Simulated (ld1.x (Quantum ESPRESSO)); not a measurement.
# Scandium: generating and testing an RRKJ potential

Do these settings give a usable potential? It is generated, then checked for transferability, scattering, ghosts and hardness.

The numbers are computed with ld1.x (Quantum ESPRESSO) 7.5 (PBEsol, scalar-relativistic, spin-unpolarised reference atom).

## (1) Settings

The settings as typed:

* element: scandium (Sc, Z = 21)
* type: norm-conserving RRKJ (Kleinman–Bylander form)
* frozen core: [Ar]
* valence charge: 3
* reference configuration: 3d1 4s2 4p0
* partial waves: 4s (bound): rc 3.45 bohr; 4p (bound, empty): rc 3.40 bohr; 3d (bound): rc 2.30 bohr
* local potential: the d channel
* core correction: not asked for

The nodes and maxima of the atom's own shells, from an earlier all-electron run, set the scale for the radii.

All-electron outer shells of the reference configuration (PBEsol, scalar-relativistic, ld1.x):

| shell | level (eV) | outermost node (bohr) | outermost maximum (bohr) |
| --- | --- | --- | --- |
| 3s | -54.88 | 0.42 | 0.92 |
| 3p | -33.55 | 0.39 | 0.97 |
| 4s | -4.19 | 1.33 | 3.10 |
| 3d | -3.25 | – | 1.10 |
| 4p | -1.45 | 1.49 | 4.03 |

## (2) The generation run

Sc.in

```
 &input
   title='Sc', zed=21., rel=1, dft='PBESOL', iswitch=3,
   config='[Ar] 3d1 4s2 4p0',
   nld=3, rlderiv=3.75, eminld=-2.0, emaxld=5.0, deld=0.02
 /
 &inputp
   pseudotype=2, tm=.false., rho0=0.01, lloc=2,
   nlcc=.false.,
   file_pseudopw='Sc.UPF', file_wfcaegen='ae.wfc', file_wfcncgen='nc.wfc', file_beta='beta', file_chi='chi'
 /
3
4S  1  0   2.00   0.00  3.45  3.45  0.0
4P  2  1   0.00   0.00  3.40  3.40  0.0
3D  3  2   1.00   0.00  2.30  2.30  0.0
 &test
   configts(1)='3d1 4s2 4p0'
 /
```

Run with:

```console
ld1.x < Sc.in > Sc.out
```

The output, Sc.out (without the banner and most projector matrices):

```text
     Program LD1 v.7.5
     --------------------------- All-electron run ----------------------------

     Sc
     scalar relativistic calculation

     atomic number is 21.00
     dft =PBESOL   lsd =0 sic =0 latt =0  beta=0.20 tr2=1.0E-14
     Exchange-correlation= PBESOL
                           (   1   4  10   8   0   0   0)
     mesh =1173 r(mesh) = 100.03074 a.u. xmin = -7.00 dx = 0.01250
     1 Ry =  13.60569312 eV, c = 137.03599908

     n l     nl                  e(Ry)          e(Ha)          e(eV)
     1 0     1S 1( 2.00)      -322.7766      -161.3883     -4391.5994
     2 0     2S 1( 2.00)       -34.8140       -17.4070      -473.6682
     2 1     2P 1( 6.00)       -28.5141       -14.2570      -387.9538
     3 0     3S 1( 2.00)        -4.0333        -2.0167       -54.8761
     3 1     3P 1( 6.00)        -2.4658        -1.2329       -33.5484
     3 2     3D 1( 1.00)        -0.2386        -0.1193        -3.2462
     4 0     4S 1( 2.00)        -0.3078        -0.1539        -4.1880
     4 1     4P 1( 0.00)        -0.1066        -0.0533        -1.4505

     final scf error:  4.7E-15 reached in  30 iterations

     Etot =   -1526.292070 Ry,    -763.146035 Ha,  -20766.261521 eV

     Ekin =    1537.665651 Ry,     768.832826 Ha,   20921.006979 eV
     Encl =   -3627.711114 Ry,   -1813.855557 Ha,  -49357.524158 eV
     Eh   =     639.631808 Ry,     319.815904 Ha,    8702.634097 eV
     Exc  =     -75.878416 Ry,     -37.939208 Ha,   -1032.378439 eV

     normalization and overlap integrals

     s(1S/1S) =  1.000000  <r> =   0.0731  <r2> =    0.0072  r(max) =   0.0476
     s(2S/2S) =  1.000000  <r> =   0.3439  <r2> =    0.1400  r(max) =   0.2845
     s(2P/2P) =  1.000000  <r> =   0.3079  <r2> =    0.1171  r(max) =   0.2329
     s(3S/3S) =  1.000000  <r> =   1.0758  <r2> =    1.3358  r(max) =   0.9213
     s(3P/3P) =  1.000000  <r> =   1.1694  <r2> =    1.6135  r(max) =   0.9685
     s(3D/3D) =  1.000000  <r> =   1.8674  <r2> =    4.8053  r(max) =   1.0974
     s(4S/4S) =  1.000000  <r> =   3.7092  <r2> =   15.8151  r(max) =   3.0971
     s(4P/4P) =  1.000000  <r> =   5.0162  <r2> =   29.5030  r(max) =   4.0268

     ------------------------ End of All-electron run ------------------------

     --------------------- Generating NC pseudopotential ---------------------

      Generating local pot.: lloc=2, matching radius rcloc =   2.3000

      Wfc   4S  rcut= 3.423  Estimated cut-off energy=        3.91 Ry
      Using 4 Bessel functions for this wfc, rho(0) = 0.010
      This function has    0 nodes for 0 < r <    3.423

      Wfc   4P  rcut= 3.423  Estimated cut-off energy=       14.63 Ry
      This function has    0 nodes for 0 < r <    3.423

     ------------------- End of pseudopotential generation -------------------

     [... the all-electron block is printed once more ...]


     Computing logarithmic derivative in   3.75935
     Message from routine run_pseudo:
     Warning: convergence not achieved
     Computing logarithmic derivative in   3.75935
     Computing the partial wave expansion
     R is outside the sphere for l=    0 j= 0.00
     R is outside the sphere for l=    1 j= 0.00
       no projector for channel:   2

     ---------------------- Testing the pseudopotential ----------------------

     Sc
     scalar relativistic calculation

     atomic number is 21.00   valence charge is  3.00
     dft =PBESOL   lsd =0 sic =0 latt =0  beta=0.20 tr2=1.0E-14
     mesh =1173 r(mesh) = 100.03074 xmin = -7.00 dx = 0.01250

     n l     nl             e AE (Ry)        e PS (Ry)    De AE-PS (Ry)
     3 2     3D   1( 1.00)       -0.23859       -0.23860        0.00000
     1 0     4S   1( 2.00)       -0.30781       -0.30781        0.00000
     2 1     4P   1( 0.00)       -0.10661       -0.10661        0.00000

     eps = 5.4E-12  iter =201

     Etot =   -1526.292070 Ry,    -763.146035 Ha,  -20766.261521 eV
     Etotps =    -3.178355 Ry,      -1.589178 Ha,     -43.243723 eV

     Ekin =       4.774382 Ry,       2.387191 Ha,      64.958778 eV
     Encl =     -10.322657 Ry,      -5.161329 Ha,    -140.446904 eV
     Ehrt =       2.645716 Ry,       1.322858 Ha,      35.996800 eV
     Ecxc =      -1.081652 Ry,      -0.540826 Ha,     -14.716622 eV
     Epseu=       0.805856 Ry,       0.402928 Ha,      10.964225 eV

     ---------------------- End of pseudopotential test ----------------------
```

It took 3.8 s on 1 thread of Neoverse-V1, shared host. This counts the later configuration tests of the new file too.

Partial waves on a coarse radial grid (AE all-electron, PS pseudo):

```
r (bohr)    4s AE   4s PS    4p AE   4p PS
   0.173   0.1241  0.0426   0.1062  0.0007
   0.345   0.0784  0.0809   0.0290  0.0030
   0.518  -0.1178  0.1123  -0.0938  0.0077
   0.690  -0.2362  0.1360  -0.1685  0.0156
   0.862  -0.2480  0.1537  -0.1859  0.0277
   1.035  -0.1838  0.1692  -0.1602  0.0450
   1.208  -0.0802  0.1873  -0.1086  0.0679
   1.380   0.0354  0.2119  -0.0447  0.0962
   1.553   0.1486  0.2462   0.0234  0.1296
   1.725   0.2497  0.2899   0.0900  0.1665
   1.898   0.3364  0.3415   0.1528  0.2059
   2.070   0.4070  0.3960   0.2098  0.2457
   2.242   0.4630  0.4487   0.2609  0.2845
   2.415   0.5059  0.4951   0.3064  0.3213
   2.588   0.5369  0.5313   0.3459  0.3548
   2.760   0.5575  0.5557   0.3796  0.3843
   2.932   0.5690  0.5690   0.4078  0.4099
   3.105   0.5728  0.5731   0.4310  0.4316
   3.278   0.5700  0.5701   0.4493  0.4494
   3.450   0.5619  0.5619   0.4631  0.4631
   3.623   0.5492  0.5492   0.4728  0.4728
   3.795   0.5331  0.5331   0.4788  0.4788
   3.968   0.5141  0.5141   0.4814  0.4814
   4.140   0.4931  0.4931   0.4810  0.4810
   4.312   0.4706  0.4706   0.4779  0.4779
   4.485   0.4471  0.4471   0.4726  0.4726
```

## (3) Configuration tests

Sc.test.in

```
 &input
   title='Sc', zed=21., rel=1, dft='PBESOL', iswitch=2,
   config='[Ar] 3d1 4s2 4p0'
 /
 &test
   file_pseudo='Sc.UPF', nconf=8,
   configts(1)='3d1 4s2 4p0',
   configts(2)='3d1 4s1 4p0',
   configts(3)='3d1 4s0 4p0',
   configts(4)='3d1 4s1.5 4p0',
   configts(5)='3d1 4s0 4p2',
   configts(6)='3d2 4s1 4p0',
   configts(7)='3d1.5 4s1.5 4p0',
   configts(8)='3d0 4s2 4p1'
 /
```

Run with:

```console
ld1.x < Sc.test.in > Sc.test.out
```

Sc.test.out, the pseudopotential blocks, each with the warnings that came before it:

```text
     Warning: convergence not achieved
     ---------------------- Testing the pseudopotential ----------------------

     Sc
     scalar relativistic calculation

     atomic number is 21.00   valence charge is  3.00
     dft =PBESOL   lsd =0 sic =0 latt =0  beta=0.20 tr2=1.0E-14
     mesh =1173 r(mesh) = 100.03074 xmin = -7.00 dx = 0.01250

     n l     nl             e AE (Ry)        e PS (Ry)    De AE-PS (Ry)
     3 2     3D   1( 1.00)       -0.23859       -0.23860        0.00000
     1 0     4S   1( 2.00)       -0.30781       -0.30781        0.00000
     2 1     4P   1( 0.00)       -0.10661       -0.10661        0.00000

     eps = 2.1E-13  iter =201

     Etot =   -1526.292070 Ry,    -763.146035 Ha,  -20766.261521 eV
     Etotps =    -3.178355 Ry,      -1.589178 Ha,     -43.243723 eV

     Ekin =       4.774382 Ry,       2.387191 Ha,      64.958778 eV
     Encl =     -10.322657 Ry,      -5.161329 Ha,    -140.446904 eV
     Ehrt =       2.645716 Ry,       1.322858 Ha,      35.996800 eV
     Ecxc =      -1.081652 Ry,      -0.540826 Ha,     -14.716622 eV
     Epseu=       0.805856 Ry,       0.402928 Ha,      10.964225 eV

     ---------------------- End of pseudopotential test ----------------------

     Warning: convergence not achieved
     Warning: n=2, l=1 expected 0 nodes, found 1
     ---------------------- Testing the pseudopotential ----------------------

     Sc
     scalar relativistic calculation

     atomic number is 21.00   valence charge is  3.00
     dft =PBESOL   lsd =0 sic =0 latt =0  beta=0.20 tr2=1.0E-14
     mesh =1173 r(mesh) = 100.03074 xmin = -7.00 dx = 0.01250

     n l     nl             e AE (Ry)        e PS (Ry)    De AE-PS (Ry)
     3 2     3D   1( 1.00)       -0.73345       -0.73632        0.00287
     1 0     4S   1( 1.00)       -0.71446       -0.71584        0.00139
     2 1     4P   1( 0.00)       -0.46304       -0.46304        0.00000

     eps = 1.5E-12  iter =201

     Etot =   -1525.784699 Ry,    -762.892350 Ha,  -20759.358392 eV
     Etotps =    -2.670355 Ry,      -1.335178 Ha,     -36.332031 eV
     dEtot_ae =       0.507371 Ry
     dEtot_ps =       0.508000 Ry,   Delta E=      -0.000629 Ry

     Ekin =       5.004369 Ry,       2.502184 Ha,      68.087902 eV
     Encl =      -8.884809 Ry,      -4.442404 Ha,    -120.883984 eV
     Ehrt =       1.446679 Ry,       0.723340 Ha,      19.683077 eV
     Ecxc =      -0.776201 Ry,      -0.388101 Ha,     -10.560757 eV
     Epseu=       0.539607 Ry,       0.269804 Ha,       7.341731 eV

     ---------------------- End of pseudopotential test ----------------------

     ---------------------- Testing the pseudopotential ----------------------

     Sc
     scalar relativistic calculation

     atomic number is 21.00   valence charge is  3.00
     dft =PBESOL   lsd =0 sic =0 latt =0  beta=0.20 tr2=1.0E-14
     mesh =1173 r(mesh) = 100.03074 xmin = -7.00 dx = 0.01250

     n l     nl             e AE (Ry)        e PS (Ry)    De AE-PS (Ry)
     3 2     3D   1( 1.00)       -1.31185       -1.31200        0.00016
     1 0     4S   1( 0.00)       -1.14970       -1.11713       -0.03256  !
     2 1     4P   1( 0.00)       -0.84764       -0.84764        0.00000

     eps = 7.2E-16  iter = 19

     Etot =   -1524.854871 Ry,    -762.427435 Ha,  -20746.707427 eV
     Etotps =    -1.747197 Ry,      -0.873599 Ha,     -23.771833 eV
     dEtot_ae =       1.437199 Ry
     dEtot_ps =       1.431158 Ry,   Delta E=       0.006042 Ry

     Ekin =       5.271382 Ry,       2.635691 Ha,      71.720811 eV
     Encl =      -7.098095 Ry,      -3.549048 Ha,     -96.574504 eV
     Ehrt =       0.576236 Ry,       0.288118 Ha,       7.840092 eV
     Ecxc =      -0.496721 Ry,      -0.248360 Ha,      -6.758231 eV

     ---------------------- End of pseudopotential test ----------------------

     Warning: convergence not achieved
     ---------------------- Testing the pseudopotential ----------------------

     Sc
     scalar relativistic calculation

     atomic number is 21.00   valence charge is  3.00
     dft =PBESOL   lsd =0 sic =0 latt =0  beta=0.20 tr2=1.0E-14
     mesh =1173 r(mesh) = 100.03074 xmin = -7.00 dx = 0.01250

     n l     nl             e AE (Ry)        e PS (Ry)    De AE-PS (Ry)
     3 2     3D   1( 1.00)       -0.47416       -0.47529        0.00113
     1 0     4S   1( 1.50)       -0.50553       -0.50606        0.00053
     2 1     4P   1( 0.00)       -0.27831       -0.27874        0.00043

     eps = 4.3E-13  iter =201

     Etot =   -1526.089339 Ry,    -763.044670 Ha,  -20763.503229 eV
     Etotps =    -2.975501 Ry,      -1.487750 Ha,     -40.483752 eV
     dEtot_ae =       0.202731 Ry
     dEtot_ps =       0.202854 Ry,   Delta E=      -0.000123 Ry

     Ekin =       4.894565 Ry,       2.447283 Ha,      66.593956 eV
     Encl =      -9.655613 Ry,      -4.827807 Ha,    -131.371309 eV
     Ehrt =       2.016998 Ry,       1.008499 Ha,      27.442653 eV
     Ecxc =      -0.931512 Ry,      -0.465756 Ha,     -12.673863 eV
     Epseu=       0.700061 Ry,       0.350030 Ha,       9.524812 eV

     ---------------------- End of pseudopotential test ----------------------

     BEWARE! Errors in PS-KS equations
     Warning: n=1, l=0 expected 0 nodes, found 2
     Warning: n=3, l=2 expected 0 nodes, found 1
     ---------------------- Testing the pseudopotential ----------------------

     Sc
     scalar relativistic calculation

     atomic number is 21.00   valence charge is  3.00
     dft =PBESOL   lsd =0 sic =0 latt =0  beta=0.20 tr2=1.0E-14
     mesh =1173 r(mesh) = 100.03074 xmin = -7.00 dx = 0.01250

     n l     nl             e AE (Ry)        e PS (Ry)    De AE-PS (Ry)
     3 2     3D   1( 1.00)       -0.39785       -0.50563        0.10778  !
     1 0     4S   1( 0.00)       -0.39975       -0.39975        0.00000
     2 1     4P   1( 2.00)       -0.18356       -0.18356        0.00000

     eps = 9.3E-25  iter =  6

     Etot =   -1525.874331 Ry,    -762.937165 Ha,  -20760.577889 eV
     Etotps =    -0.872750 Ry,      -0.436375 Ha,     -11.874373 eV
     dEtot_ae =       0.417739 Ry
     dEtot_ps =       2.305605 Ry,   Delta E=      -1.887865 Ry

     Ekin =      -0.872750 Ry,      -0.436375 Ha,     -11.874373 eV
     Encl =       0.000000 Ry,       0.000000 Ha,       0.000000 eV
     Ehrt =       0.000000 Ry,       0.000000 Ha,       0.000000 eV
     Ecxc =       0.000000 Ry,       0.000000 Ha,       0.000000 eV

     ---------------------- End of pseudopotential test ----------------------

     Warning: convergence not achieved
     ---------------------- Testing the pseudopotential ----------------------

     Sc
     scalar relativistic calculation

     atomic number is 21.00   valence charge is  3.00
     dft =PBESOL   lsd =0 sic =0 latt =0  beta=0.20 tr2=1.0E-14
     mesh =1173 r(mesh) = 100.03074 xmin = -7.00 dx = 0.01250

     n l     nl             e AE (Ry)        e PS (Ry)    De AE-PS (Ry)
     3 2     3D   1( 2.00)       -0.10036       -0.10201        0.00165
     1 0     4S   1( 1.00)       -0.26159       -0.25872       -0.00287
     2 1     4P   1( 0.00)       -0.08552       -0.08606        0.00054

     eps = 4.5E-12  iter =201

     Etot =   -1526.169783 Ry,    -763.084891 Ha,  -20764.597721 eV
     Etotps =    -3.060230 Ry,      -1.530115 Ha,     -41.636546 eV
     dEtot_ae =       0.122287 Ry
     dEtot_ps =       0.118125 Ry,   Delta E=       0.004162 Ry

     Ekin =       7.422330 Ry,       3.711165 Ha,     100.985943 eV
     Encl =     -12.556262 Ry,      -6.278131 Ha,    -170.836651 eV
     Ehrt =       2.956520 Ry,       1.478260 Ha,      40.225504 eV
     Ecxc =      -1.208138 Ry,      -0.604069 Ha,     -16.437550 eV
     Epseu=       0.325320 Ry,       0.162660 Ha,       4.426208 eV

     ---------------------- End of pseudopotential test ----------------------

     Warning: convergence not achieved
     ---------------------- Testing the pseudopotential ----------------------

     Sc
     scalar relativistic calculation

     atomic number is 21.00   valence charge is  3.00
     dft =PBESOL   lsd =0 sic =0 latt =0  beta=0.20 tr2=1.0E-14
     mesh =1173 r(mesh) = 100.03074 xmin = -7.00 dx = 0.01250

     n l     nl             e AE (Ry)        e PS (Ry)    De AE-PS (Ry)
     3 2     3D   1( 1.50)       -0.15376       -0.15771        0.00395
     1 0     4S   1( 1.50)       -0.27975       -0.27851       -0.00124
     2 1     4P   1( 0.00)       -0.09280       -0.09346        0.00066

     eps = 2.0E-12  iter =201

     Etot =   -1526.242340 Ry,    -763.121170 Ha,  -20765.584910 eV
     Etotps =    -3.130320 Ry,      -1.565160 Ha,     -42.590180 eV
     dEtot_ae =       0.049730 Ry
     dEtot_ps =       0.048035 Ry,   Delta E=       0.001695 Ry

     Ekin =       6.301836 Ry,       3.150918 Ha,      85.740846 eV
     Encl =     -11.635695 Ry,      -5.817847 Ha,    -158.311695 eV
     Ehrt =       2.818238 Ry,       1.409119 Ha,      38.344086 eV
     Ecxc =      -1.151295 Ry,      -0.575648 Ha,     -15.664167 eV
     Epseu=       0.536595 Ry,       0.268298 Ha,       7.300750 eV

     ---------------------- End of pseudopotential test ----------------------

     Warning: convergence not achieved
     ---------------------- Testing the pseudopotential ----------------------

     Sc
     scalar relativistic calculation

     atomic number is 21.00   valence charge is  3.00
     dft =PBESOL   lsd =0 sic =0 latt =0  beta=0.20 tr2=1.0E-14
     mesh =1173 r(mesh) = 100.03074 xmin = -7.00 dx = 0.01250

     n l     nl             e AE (Ry)        e PS (Ry)    De AE-PS (Ry)
     3 2     3D   1( 0.00)       -0.58196       -0.75654        0.17459  !
     1 0     4S   1( 2.00)       -0.42963       -0.82521        0.39558  !
     2 1     4P   1( 1.00)       -0.18409       -0.18409        0.00000

     eps = 2.4E-13  iter =201

     Etot =   -1526.035661 Ry,    -763.017830 Ha,  -20762.772894 eV
     Etotps =    -2.783631 Ry,      -1.391815 Ha,     -37.873229 eV
     dEtot_ae =       0.256409 Ry
     dEtot_ps =       0.394724 Ry,   Delta E=      -0.138315 Ry

     Ekin =       0.310032 Ry,       0.155016 Ha,       4.218194 eV
     Encl =      -4.874124 Ry,      -2.437062 Ha,     -66.315830 eV
     Ehrt =       1.135413 Ry,       0.567707 Ha,      15.448087 eV
     Ecxc =      -0.631655 Ry,      -0.315827 Ha,      -8.594100 eV
     Epseu=       1.276702 Ry,       0.638351 Ha,      17.370420 eV

     ---------------------- End of pseudopotential test ----------------------
```

2 tests gave no usable energy difference (3d1 4s0 4p2; 3d0 4s2 4p1).

Energies count from the reference configuration 3d1 4s2 4p0; the error is all-electron less pseudo. A star marks tests that logged a warning.

| valence configuration | charge | ΔE all-electron (eV) | error AE − PS (meV) |
| --- | --- | --- | --- |
| 3d1 4s1 4p0 * | +1 | 6.903 | -8.6 |
| 3d1 4s0 4p0 | +2 | 19.554 | +82 |
| 3d1 4s1.5 4p0 * | +0.5 | 2.758 | -1.7 |
| 3d2 4s1 4p0 * | 0 | 1.664 | +57 |
| 3d1.5 4s1.5 4p0 * | 0 | 0.677 | +23 |

## (4) Scattering by logarithmic derivatives

Taken from the files of the generation run. The phase is arctan(r·u′/u) with u = r·R, unwrapped, with energies in Ry. A pole is an energy at which the radial function vanishes at the test radius. The pseudo phase is shifted by a multiple of π to meet the all-electron one at the reference energy. Levels narrower than the energy grid can be missing from the poles. The last column is the largest difference on the grid between −1 and +1 Ry.

| channel | radius (bohr) | reference (Ry) | poles AE | poles PS | window around the reference with phases within 0.05 rad (Ry) | largest difference near zero (rad) |
| --- | --- | --- | --- | --- | --- | --- |
| s | 3.76 | -0.31 | 0.43, 4.23 | 0.40, 2.64 | below 1.0 | 0.030 |
| p | 3.76 | -0.11 | 0.99, 4.84 | 0.97, 4.40 | below 2.0 | 0.005 |
| d | 3.76 | -0.24 | -0.15, 2.01 | -0.15, 2.25 | below 0.5 | 0.234 |

Phases (rad) along the scan:

```
E (Ry)    d AE    d PS    p AE    p PS
 -2.00   1.381   1.382   1.368   1.394
 -1.52   1.353   1.353   1.329   1.329
 -1.04   1.303   1.304   1.260   1.260
 -0.56   1.165   1.167   1.090   1.089
 -0.08  -1.705  -1.701   0.119   0.119
  0.40  -2.140  -2.105  -1.301  -1.304
  0.88  -3.788  -3.554  -1.542  -1.546
  1.36  -4.512  -4.450  -1.653  -1.664
  1.84  -4.677  -4.635  -1.770  -1.802
  2.32  -4.770  -4.723  -2.047  -2.274
  2.80  -4.870  -4.793  -3.691  -4.183
  3.28  -5.103  -4.878  -4.442  -4.538
  3.76  -6.782  -5.062  -4.591  -4.641
  4.24  -7.605  -6.165  -4.659  -4.697
  4.72  -7.745  -7.494  -4.703  -4.742
```

## (5) Cutoff and ghost test in a Bessel basis

A separate test, outside the generator: the pseudo-atom's Hamiltonian at the reference potential is diagonalised in spherical Bessel functions j_l(qr) that vanish at 20 bohr, with q² up to the cutoff.

All-electron valence levels (Ry): 4s -0.3078, 4p -0.1066, 3d -0.2386. The lowest levels of each channel (Ry) by cutoff; the last column sums, over occupied levels, occupation times the distance from the level at 400 Ry. A positive value at high cutoff is not a bound level.

```
cutoff (Ry)     s #1     s #2     p #1     p #2     d #1    f #1  Σ f·Δε (mRy)
          8  -1.5862  -0.2962  -0.1066   0.0429   0.0288  0.1019         290.7
         12  -3.0040  -0.3072  -0.3386  -0.1066   0.0189  0.1019         258.8
         21  -4.0018  -0.3078  -1.5998  -0.1066  -0.1046  0.1019         134.0
         30  -4.1701  -0.3078  -1.9714  -0.1066  -0.2067  0.1019          31.9
         35  -4.1902  -0.3078  -2.0170  -0.1066  -0.2296  0.1019           9.0
         45  -4.1927  -0.3078  -2.0298  -0.1066  -0.2381  0.1019           0.5
         55  -4.1932  -0.3078  -2.0300  -0.1066  -0.2385  0.1019           0.1
        400  -4.1937  -0.3078  -2.0307  -0.1066  -0.2386  0.1019           0.0
```

The sum stays within 10 mRy from 35 Ry and within 1 mRy from 45 Ry. The sum leaves out empty levels, which can need more. Ghost test: ghost states, bound below the all-electron valence or empty levels of the same l: s at -57.1 eV, p at -27.6 eV.

## (6) Outcome

| quantity | value |
| --- | --- |
| cutoffs for 10 and 1 mRy, occupied levels | 35 Ry and 45 Ry |
| bound ghosts | s at -57.06 eV, p at -27.63 eV |
| largest test error (AE − PS) | +82 meV, for 3d1 4s0 4p0 (2 tests unsolved) |
| largest phase difference near zero energy, channels read | 0.234 rad |

**Reading.** It has a bound ghost (s, p), a state that the atom doesn't have, and that rules the file out. Close by lies the frozen 3s level (-54.9 eV). The worst unpolarised test, 3d1 4s0 4p0, is off by 82 meV on 19.6 eV; by total energies transferability rates as fair where solved. Of the tests 2 gave no usable energy difference, which is a warning in itself. It counts as soft on the atom at that tolerance, with 35 Ry needed at the looser tolerance. The slowest occupied level is 3d: taken alone it needs 45 Ry to come within 1 mRy, against 12 Ry for 4s. Of the channels read, d scatters worst near zero energy, by up to 0.23 rad. All of this concerns the isolated atom, not yet a solid.
